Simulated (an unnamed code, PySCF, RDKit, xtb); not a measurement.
# BH5SO3: which of the isomers drawn lies lowest?

A sample of isomers of BH5SO3 is drawn. Aim: find which of them has the lowest free energy at 298.15 K, then its properties. The sample is small against all isomers, and the most stable one of this formula need not be in it. One structure proposed beforehand is put among the starts (marked given), to see whether the search confirms or beats it.

Plan: many cheap relaxations first (GFN2-xTB), then density-functional screening, relaxation at PBE0-D4/def2-SVP, vibrations and a final energy. The numbers are computed, not measured.

3 further runs of the same task are left out: 3 set aside as unsound or not needed.

## 1. Drawing up candidates

Isomers were drawn by moving bonds and hydrogen atoms under normal valences; this is a sample, not all of them. O–O, O–halogen and N–halogen bonds and N–N–N chains are not drawn. That gives 6 candidates.

| label | SMILES | spin |
| --- | --- | --- |
| c442 | O[BH-](O)O[SH2+] | singlet |
| c689 | O[B-](O)(O)[SH2+] | singlet |
| c717 | [BH3-]O[S+](O)O | singlet |
| c820 | O[BH2-][S+](O)O | singlet |
| c883 | O[BH2-]O[SH+]O | singlet |
| c946 | O[SH+][BH-](O)O | singlet |

Candidates are built by distance geometry, with a force field where one applies, in up to four conformers (letters a to d).

## 2. Search with GFN2-xTB

All 18 starts are relaxed the same way. One of them, c883b (drawn by moving bonds, embedded by distance geometry and UFF), in full:

Contents of start.xyz:

```xyz
10
c883b
B     -0.138297    -0.968260    -0.749668
O     -1.036369    -1.440069    -1.743955
O     -0.759359    -0.726602     0.531967
O     -1.256543     1.871528     1.395030
S     -1.789158     0.637919     0.334667
H     -0.488598    -1.611163    -2.633084
H      0.388633     0.043372    -1.133380
H      0.763674    -1.753923    -0.533313
H     -3.068959     0.342997     0.490954
H     -0.951472     2.621107     0.772319
```

Command:

```sh
$ xtb start.xyz --gfn 2 --opt
```

The program printed, shortened:

```text
* xtb version 6.7.1
[...]
          :  # basis functions                  31          :
[...]
          :  # electrons                        32          :
[...]
          :  Hamiltonian                  GFN2-xTB          :
[...]
          :  net charge                          0          :
          :  unpaired electrons                  0          :
[...]
   *** convergence criteria satisfied after 12 iterations ***
[...]
   *** GEOMETRY OPTIMIZATION CONVERGED AFTER 29 ITERATIONS ***
[...]
   *** convergence criteria satisfied after 3 iterations ***
[...]
         ::                     SUMMARY                     ::
         :::::::::::::::::::::::::::::::::::::::::::::::::::::
         :: total energy             -19.254332988667 Eh    ::
         :: gradient norm              0.000952729946 Eh/a0 ::
         :: HOMO-LUMO gap              4.790407018004 eV    ::
         ::.................................................::
         :: SCC energy               -19.333737962913 Eh    ::
         :: -> isotropic ES            0.100744237597 Eh    ::
         :: -> anisotropic ES         -0.000283325258 Eh    ::
         :: -> anisotropic XC         -0.002761617451 Eh    ::
         :: -> dispersion             -0.006010817815 Eh    ::
         :: repulsion energy           0.079404974246 Eh    ::
         :: add. restraining           0.000000000000 Eh    ::
         :: total charge              -0.000000000000 e     ::
         :::::::::::::::::::::::::::::::::::::::::::::::::::::
[...]
        16        2.0000           -0.3822712             -10.4021 (HOMO)
        17                         -0.2062270              -5.6117 (LUMO)
[...]
     #   Z          covCN         q      C6AA      α(0)
     1   5          3.849     0.344    17.338     6.711
     2   8          2.232    -0.520    23.260     6.514
     3   8          1.619    -0.440    21.657     6.281
     4   8          1.661    -0.511    23.136     6.493
     5  16          3.757     0.740   114.460    18.006
     6   1          0.806     0.298     0.728     1.340
     7   1          0.933    -0.142     7.304     4.226
     8   1          0.934    -0.120     6.316     3.929
     9   1          0.916     0.027     2.636     2.539
    10   1          0.811     0.325     0.650     1.266
[...]
     #   Z sym  total        # sym  WBO       # sym  WBO       # sym  WBO
 ---------------------------------------------------------------------------
     1   5      3.343 --     7      0.959     8      0.958     2      0.727
                             3      0.657
     2   8      2.154 --     6      0.897     1      0.727     5      0.452
     3   8      2.172 --     5      1.404     1      0.657
     4   8      2.050 --     5      1.094    10      0.873
     5  16      3.943 --     3      1.404     4      1.094     9      0.943
                             2      0.452
     6   1      0.911 --     2      0.897
     7   1      0.980 --     1      0.959
     8   1      0.986 --     1      0.958
     9   1      0.999 --     5      0.943
    10   1      0.894 --     4      0.873
 ---------------------------------------------------------------------------
[...]
molecular dipole:
                 x           y           z       tot (Debye)
 q only:       -0.764       1.008      -0.760
   full:       -0.734       1.147      -0.691       3.881
molecular quadrupole (traceless):
[...]
          | TOTAL ENERGY              -19.254332988667 Eh   |
          | GRADIENT NORM               0.000952729946 Eh/α |
          | HOMO-LUMO GAP               4.790407018004 eV   |
           -------------------------------------------------
[...]
```

## 3. The minima found

18 of the 18 relaxations converged; 1 ended on a minimum already found. 17 distinct structures remain:

```csv
label,start,SMILES after,spin,energy (kcal/mol),note
c689b,drawn,OB(O)O.S,singlet,-62.6,fell apart
c689a,given,OB(O)O.S,singlet,-58.6,fell apart
c946a,drawn,OBO.OS,singlet,-23.0,fell apart
c946c,drawn,OBO.OS,singlet,-22.2,fell apart
c946b,drawn,OBO.OS,singlet,-18.7,fell apart
c442a,drawn,OBO.[O-][SH2+],singlet,-11.0,fell apart
c442b,drawn,OBO.[O-][SH2+],singlet,-8.5,fell apart
c442c,drawn,OBO.[O-][SH2+],singlet,-7.2,fell apart
c442d,drawn,OBO.[O-][SH2+],singlet,-5.3,fell apart
c883b,drawn,[OH][BH2][O][SH][OH] ‡,singlet,0.0,
c717a,drawn,[BH3-]O[S+](O)O,singlet,0.7,
c717b,drawn,[BH3-]O[S+](O)O,singlet,0.9,
c820b,drawn,O[BH2-][S+](O)O,singlet,1.3,
c883c,drawn,O[BH2-]O[SH+]O,singlet,2.4,
c883a,drawn,BO.[O-][SH+]O,singlet,3.9,fell apart
c883d,drawn,O[BH2-]O[SH+]O,singlet,6.1,
c820a,drawn,O[BH2-][S+](O)O,singlet,7.8,
```

‡ marks the bonded skeleton alone, with all bonds drawn single: no Lewis structure was assigned that passes a check against the bond lengths.

## 4. Screening with a density functional

A choice of the minima (the low ones first, few conformers of a pattern, up to a cap) and the lowest that fell apart get a single point at r2SCAN-D4/def2-SVP on the tight-binding geometry, and one at HF/STO-3G for comparison. The lowest singlets are also tried as triplets at the same geometry (label ending in t). The first, c883b:

Contents of input.yaml:

```yaml
crystal:
  periodic: [false, false, false]
  atoms:
    - symbol: B
      position_ang: [0.101904, -1.007142, -0.688668]
    - symbol: O
      position_ang: [-1.250740, -0.989467, -1.425666]
    - symbol: O
      position_ang: [-0.169675, 0.207179, 0.237867]
    - symbol: O
      position_ang: [-1.888264, 1.687954, 1.040643]
    - symbol: S
      position_ang: [-1.574541, 0.612012, -0.193703]
    - symbol: H
      position_ang: [-1.147609, -0.795573, -2.357931]
    - symbol: H
      position_ang: [1.010823, -0.762353, -1.411303]
    - symbol: H
      position_ang: [0.194935, -1.983569, -0.026626]
    - symbol: H
      position_ang: [-2.408686, -0.309620, 0.449731]
    - symbol: H
      position_ang: [-1.204594, 2.357486, 1.107194]
basis:
  gaussian: {orbitals: def2-SVP}
hamiltonian: {xc: r2scan, dispersion: d4}
scf: {lower_state_search: off}
output: {orbitals: {seedname: orbitals}}
```

Command:

```sh
$ dft run input.yaml --threads 2 --pin off --max-ram 5220MiB --events-out events.jsonl --progress --plain --runs-dir runs
```

The program printed, shortened:

```text
Warning: RAYON_NUM_THREADS=2 ignored (pool sized by the plan → 2); use --threads N
Functional definition: r2SCAN
  name "r2SCAN"
[...]
1078 factors; their error is unknown
[...]
mean field -17719.71992838 eV, -651.1876965105 hartree, gradient 2.7e-6 eV, S^2 0.000000; 0 other end points of the search recorded, 0 dependent functions left out
reference -17719.71993789 eV, -651.1876968598 hartree; 25, 25 occupied and 74, 74 virtual orbitals, 1078 factors
Total energy: -17719.76723810 eV, -651.1894351105 hartree
Checks for a lower state left out: stability, starts, cluster_reference, orbital_swaps, neighbouring_geometries, increment
```

It took 1.5 s on 2 threads of Arm Neoverse V2, shared host.

Relative energies in kcal/mol, each column from its lowest structure that stays in one piece:

| label | SMILES | spin | GFN2-xTB | HF/STO-3G | r2SCAN-D4/def2-SVP |
| --- | --- | --- | --- | --- | --- |
| c689b | OB(O)O.S | singlet | -62.6 | -102.0 | -115.0 |
| c820b | O[BH2-][S+](O)O | singlet | 1.3 | 0.0 | 0.0 |
| c820a | O[BH2-][S+](O)O | singlet | 7.8 | 5.9 | 6.3 |
| c883d | O[BH2-]O[SH+]O | singlet | 6.1 | 58.8 | 13.3 |
| c883c | O[BH2-]O[SH+]O | singlet | 2.4 | 66.5 | 26.0 |
| c883b | [OH][BH2][O][SH][OH] ‡ | singlet | 0.0 | 64.8 | 28.4 |
| c717b | [BH3-]O[S+](O)O | singlet | 0.9 | 86.2 | 38.5 |
| c717a | [BH3-]O[S+](O)O | singlet | 0.7 | 97.8 | 45.6 |
| c820bt | O[BH2-][S+](O)O | triplet | – | – | 114.4 |
| c883dt | O[BH2-]O[SH+]O | triplet | – | – | 135.8 |

‡ marks the bonded skeleton alone, with all bonds drawn single: no Lewis structure was assigned that passes a check against the bond lengths.

## 5. Relaxing the best candidates

3 candidates are relaxed at PBE0-D4/def2-SVP (chosen among the lowest in one piece). The first, c820b:

Contents of input.yaml:

```yaml
crystal:
  periodic: [false, false, false]
  atoms:
    - {symbol: B, position_ang: [-0.932426, -1.532505, 1.188922]}
    - {symbol: O, position_ang: [-1.642956, -0.413432, 1.729919]}
    - {symbol: O, position_ang: [1.846647, -1.087823, 1.224060]}
    - {symbol: O, position_ang: [0.242838, 0.849978, 0.727836]}
    - {symbol: S, position_ang: [0.660655, -0.592964, 0.205775]}
    - {symbol: H, position_ang: [-2.422507, -0.185527, 1.224977]}
    - {symbol: H, position_ang: [-1.467669, -2.135129, 0.318785]}
    - {symbol: H, position_ang: [-0.340083, -2.140489, 2.005921]}
    - {symbol: H, position_ang: [2.710083, -0.733418, 0.981995]}
    - {symbol: H, position_ang: [-0.550979, 0.695328, 1.345535]}
basis:
  gaussian:
    orbitals: def2-SVP
hamiltonian:
  xc: pbe0
  dispersion: d4
relax:
  f_tol: 0.003
scf:
  lower_state_search: "off"
```

Command:

```sh
$ dft run input.yaml --threads 2 --pin off --max-ram 5220MiB --events-out events.jsonl --progress --plain --runs-dir runs
```

The program printed, shortened:

```text
Warning: RAYON_NUM_THREADS=2 ignored (pool sized by the plan → 2); use --threads N
[...]
Functional definition: PBE0
  name "PBE0"
[...]
1040 factors; integrals over basis functions are off by at most 2.1e-4 eV
[...]
mean field -17713.94802467 eV, -650.9755829616 hartree, gradient 4.1e-6 eV, S^2 0.000000; 0 other end points of the search recorded, 0 dependent functions left out
[...]
reference -17713.94804728 eV, -650.9755837921 hartree; 25, 25 occupied and 74, 74 virtual orbitals, 1040 factors
relax step   1: F+E_penalty+E_count = -17714.11434112 eV  Δ(F+E_penalty+E_count) = +0.000e0 eV  max|allowed force component| = 7.440e-1 eV/Å  Δτ_max = 0.0000 Å  (15 SCF iters, accepted)
[...]
relax step   4: F+E_penalty+E_count = -17714.19587972 eV  Δ(F+E_penalty+E_count) = -4.942e-3 eV  max|allowed force component| = 1.161e-1 eV/Å  Δτ_max = 0.0267 Å  (20 SCF iters, accepted)
[...]
Atom 1 at    -1.524010    -0.397457     1.820219 Å, force     0.000453     0.000172     0.000043 eV/Å
Atom 2 at     1.823458    -0.968196     1.403922 Å, force    -0.000249     0.000324    -0.000210 eV/Å
Atom 3 at     0.218102     0.832492     0.503665 Å, force     0.000271    -0.000440     0.000001 eV/Å
Atom 4 at     0.692496    -0.678656     0.250236 Å, force    -0.000182     0.000445     0.000146 eV/Å
Atom 5 at    -2.395165    -0.219104     1.454714 Å, force    -0.000151    -0.000202    -0.000241 eV/Å
Atom 6 at    -1.553617    -1.995129     0.218953 Å, force     0.000024     0.000068    -0.000118 eV/Å
Atom 7 at    -0.375127    -2.341583     1.895316 Å, force    -0.000159     0.000047    -0.000288 eV/Å
Atom 8 at     2.680096    -0.672451     1.060965 Å, force     0.000075     0.000002     0.000042 eV/Å
Atom 9 at    -0.529551     0.709343     1.176279 Å, force     0.000187    -0.000078    -0.000032 eV/Å
Dipole moment:     0.238797     0.224753    -0.322549 e Å
Checks for a lower state left out: stability, starts, cluster_reference, orbital_swaps, neighbouring_geometries, increment
```

It took 22 s on 2 threads of Arm Neoverse V2, shared host.

Energy change by step (eV): 0.0000, -0.0588, -0.0766, -0.0815, -0.0866, -0.0882, -0.0900, -0.0906, -0.0904, -0.0909, -0.0909, -0.0909, -0.0910, -0.0910, -0.0910.

After the run. Bond lengths: B1–O2 1.446 Å, B1–S5 2.059 Å, O3–S5 1.641 Å, O4–S5 1.604 Å, O2–H6 0.961 Å, B1–H7 1.221 Å, B1–H8 1.213 Å, O3–H9 0.969 Å, O4–H10 1.013 Å. Some angles: O2–B1–S5 100.9°, B1–S5–O3 99.0°, B1–S5–O4 95.3°, O3–S5–O4 105.0°, B1–O2–H6 110.3°, O2–B1–H7 115.8°, O2–B1–H8 116.1°, S5–B1–H7 102.1°, S5–B1–H8 100.4°, S5–O3–H9 107.9°.

## 6. The relaxed candidates

| label | spin | r2SCAN-D4/def2-SVP (kcal/mol) | PBE0-D4/def2-SVP, relaxed (kcal/mol) | time |
| --- | --- | --- | --- | --- |
| c820b | singlet | 0.0 | 0.0 | 22 s |
| c820a | singlet | 6.3 | 5.3 | 20 s |
| c883d | singlet | 13.3 | 13.2 | 20 s |

c820b: Bond lengths: B1–O2 1.446 Å, B1–S5 2.059 Å, O3–S5 1.641 Å, O4–S5 1.604 Å, O2–H6 0.961 Å, B1–H7 1.221 Å, B1–H8 1.213 Å, O3–H9 0.969 Å, O4–H10 1.013 Å. Some angles: O2–B1–S5 100.9°, B1–S5–O3 99.0°, B1–S5–O4 95.3°, O3–S5–O4 105.0°, B1–O2–H6 110.3°, O2–B1–H7 115.8°, O2–B1–H8 116.1°, S5–B1–H7 102.1°, S5–B1–H8 100.4°, S5–O3–H9 107.9°.

c820a: Bond lengths: B1–O2 1.385 Å, B1–S5 2.122 Å, O3–S5 1.636 Å, O4–S5 1.619 Å, O2–H6 0.960 Å, B1–H7 1.226 Å, B1–H8 1.235 Å, O3–H9 0.969 Å, O4–H10 0.983 Å. Some angles: O2–B1–S5 113.3°, B1–S5–O3 100.3°, B1–S5–O4 93.2°, O3–S5–O4 104.7°, B1–O2–H6 111.9°, O2–B1–H7 120.3°, O2–B1–H8 115.1°, S5–B1–H7 95.2°, S5–B1–H8 90.7°, S5–O3–H9 108.4°.

c883d: Bond lengths: B1–O2 1.430 Å, B1–O3 1.650 Å, O3–S5 1.542 Å, O4–S5 1.615 Å, O2–H6 0.962 Å, B1–H7 1.216 Å, B1–H8 1.244 Å, S5–H9 1.391 Å, O4–H10 0.989 Å. Some angles: O2–B1–O3 105.9°, B1–O3–S5 110.2°, O3–S5–O4 106.8°, B1–O2–H6 110.8°, O2–B1–H7 118.6°, O2–B1–H8 110.0°, O3–B1–H7 102.7°, O3–B1–H8 103.9°, O3–S5–H9 96.1°, O4–S5–H9 98.3°.

## 7. Vibrations and thermal terms

The lowest few in one piece go on as finalists. Harmonic vibrations at PBE0-D4/def2-SVP test each finalist and give the zero-point energy and the thermal terms. The first, c820b:

Contents of input.yaml:

```yaml
crystal:
  periodic: [false, false, false]
  atoms:
    - {symbol: B, position_ang: [-0.933078, -1.545241, 1.169457]}
    - {symbol: O, position_ang: [-1.524010, -0.397457, 1.820219]}
    - {symbol: O, position_ang: [1.823458, -0.968196, 1.403922]}
    - {symbol: O, position_ang: [0.218102, 0.832492, 0.503665]}
    - {symbol: S, position_ang: [0.692496, -0.678656, 0.250236]}
    - {symbol: H, position_ang: [-2.395165, -0.219104, 1.454714]}
    - {symbol: H, position_ang: [-1.553617, -1.995129, 0.218953]}
    - {symbol: H, position_ang: [-0.375127, -2.341583, 1.895316]}
    - {symbol: H, position_ang: [2.680096, -0.672451, 1.060965]}
    - {symbol: H, position_ang: [-0.529551, 0.709343, 1.176279]}
basis:
  gaussian: {orbitals: def2-SVP}
hamiltonian: {xc: pbe0, dispersion: d4}
scf: {lower_state_search: off}
phonons: {}
```

Command:

```sh
$ dft run input.yaml --threads 2 --pin off --max-ram 5220MiB --events-out events.jsonl --progress --plain --runs-dir runs
```

The program printed, shortened:

```text
Warning: RAYON_NUM_THREADS=2 ignored (pool sized by the plan → 2); use --threads N
[... 2 set-up lines as earlier in the session ...]
[...]
1041 factors; integrals over basis functions are off by at most 2.5e-4 eV
[...]
mean field -17714.03846681 eV, -650.9789066487 hartree, gradient 5.4e-6 eV, S^2 0.000000; 0 other end points of the search recorded, 0 dependent functions left out
[...]
reference -17714.03848945 eV, -650.9789074807 hartree; 25, 25 occupied and 74, 74 virtual orbitals, 1041 factors
[...]
1041 factors; integrals over basis functions are off by at most 2.4e-4 eV
mean field -17714.03837578 eV, -650.9789033036 hartree, gradient 1.1e-6 eV, S^2 0.000000; 0 other end points of the search recorded, 0 dependent functions left out
[...]
reference -17714.03839843 eV, -650.9789041357 hartree; 25, 25 occupied and 74, 74 virtual orbitals, 1041 factors
[...]
Atom 3 at     0.218102     0.832492     0.503665 Å, force     0.000308    -0.000512    -0.000107 eV/Å
Atom 4 at     0.692496    -0.678656     0.250236 Å, force    -0.000163     0.000540     0.000092 eV/Å
Atom 5 at    -2.395165    -0.219104     1.454714 Å, force    -0.000158    -0.000197    -0.000191 eV/Å
Atom 6 at    -1.553617    -1.995129     0.218953 Å, force     0.000024     0.000078    -0.000126 eV/Å
Atom 7 at    -0.375127    -2.341583     1.895316 Å, force    -0.000164     0.000010    -0.000293 eV/Å
Atom 8 at     2.680096    -0.672451     1.060965 Å, force     0.000083     0.000010     0.000051 eV/Å
Atom 9 at    -0.529551     0.709343     1.176279 Å, force     0.000158    -0.000071    -0.000005 eV/Å
Dipole moment:     0.238797     0.224754    -0.322548 e Å
Vibrations: 94.65 234.03 304.81 352.19 363.53 461.47 484.24 503.05 773.49 830.72 896.42 903.66 975.46 1015.92 1069.62 1135.40 1174.09 1209.76 1434.22 2498.38 2593.89 3028.48 3814.86 3922.27 cm⁻¹, zero-point energy 1.864387 eV
Checks for a lower state left out: stability, starts, cluster_reference, orbital_swaps, neighbouring_geometries, increment
```

Wall time 76 s (2 threads of Arm Neoverse V2, shared host).

## 8. Zero-point energy and free-energy terms

At 298.15 K and 1 atm, ideal gas, rigid rotor and harmonic oscillator:

```csv
label,SMILES,spin,point group,lowest mode (cm⁻¹),zero-point (kcal/mol),G − E (kcal/mol)
c820b,O[BH2-][S+](O)O,singlet,C1,95,43.0,23.9
c820a,O[BH2-][S+](O)O,singlet,C1,98,42.7,23.0
c883d,O[BH2-]O[SH+]O,singlet,C1,120,42.0,23.0
```

Chiral structures get −RT ln 2 for their mirror image.

## 9. Last filter: a higher level

Each finalist gets a single point at CCSD(T)/def2-SVP + MP2/def2-TZVPP - MP2/def2-SVP.

c820b, CCSD(T)/def2-SVP:

input.yaml: that of step 7 with these lines changed.

```diff
@@ -14,5 +14,7 @@
 basis:
-  gaussian: {orbitals: def2-SVP}
-hamiltonian: {xc: pbe0, dispersion: d4}
-scf: {lower_state_search: off}
-phonons: {}
+  gaussian:
+    orbitals: def2-SVP
+total_charge: 0
+correlation:
+  method: ccsd_t
+  frozen_orbitals: {B: 1, O: 1, H: 0, S: 5}
```

Command:

```sh
$ dft run input.yaml --threads 2 --pin off --max-ram 5220MiB --events-out events.jsonl --progress --plain --runs-dir runs
```

The program printed, shortened:

```text
Warning: RAYON_NUM_THREADS=2 ignored (pool sized by the plan → 2); use --threads N
Functional definition: HF
  name "HF"
[...]
943 factors; integrals over basis functions are off by at most 1.2e-3 eV
[...]
mean field -17669.73659991 eV, -649.3508430691 hartree, gradient 1.1e-6 eV, S^2 0.000000; 0 other end points of the search recorded, 0 dependent functions left out
9 core orbitals not correlated: weight in the atoms' cores, before any rotation towards them, 1.000 or more for the frozen orbitals, at most 0.000 for the correlated occupied ones
reference -17669.73659991 eV, -649.3508430691 hartree; 16, 16 occupied and 74, 74 virtual orbitals, 943 factors
second order -22.06155096 eV of doubles, -0.00000000 eV of singles
cycle   1  -22.35649634 eV  change   -2.9e-1 eV  update   1.1e-1
[...]
cycle  10  -23.08170445 eV  change   -6.9e-6 eV  update   1.5e-5
perturbative correction -0.62668472 eV, -0.0230302389 hartree
Total energy: -17693.44498908 eV, -650.2221103011 hartree
```

It took 6.9 s on 2 threads of Arm Neoverse V2, shared host.

## 10. c820b at MP2/def2-TZVPP

input.yaml: that of step 9 with these lines changed.

```diff
@@ -15,6 +15,5 @@
   gaussian:
-    orbitals: def2-SVP
-total_charge: 0
+    orbitals: def2-TZVPP
 correlation:
-  method: ccsd_t
+  method: mp2
   frozen_orbitals: {B: 1, O: 1, H: 0, S: 5}
```

Command:

```sh
$ dft run input.yaml --threads 2 --pin off --max-ram 5220MiB --events-out events.jsonl --progress --plain --runs-dir runs
```

The program printed:

```text
Warning: RAYON_NUM_THREADS=2 ignored (pool sized by the plan → 2); use --threads N
[... 2 set-up lines as earlier in the session ...]
  exchange = exact_x
  correlation = 0
1446 factors; integrals over basis functions are off by at most 8.9e-4 eV
mean field evaluation 1: about -17677.1662 eV, gradient 5.1e1 eV
mean field evaluation 2: about -17677.5279 eV, gradient 5.1e1 eV
mean field evaluation 4: about -17682.4839 eV, gradient 4.5e0 eV
mean field evaluation 8: about -17682.5643 eV, gradient 3.3e-1 eV
mean field -17682.56482195 eV, -649.8222715337 hartree, gradient 6.6e-6 eV, S^2 0.000000; 0 other end points of the search recorded, 0 dependent functions left out
9 core orbitals not correlated: weight in the atoms' cores, before any rotation towards them, 1.000 or more for the frozen orbitals, at most 0.000 for the correlated occupied ones
reference -17682.56482195 eV, -649.8222715337 hartree; 16, 16 occupied and 211, 211 virtual orbitals, 1446 factors
second order -28.29475654 eV of doubles, -0.00000000 eV of singles
Total energy: -17710.85957849 eV, -650.8620846578 hartree
```

Wall time 4.2 s (2 threads of Arm Neoverse V2, shared host).

[end of part 1 of 2]
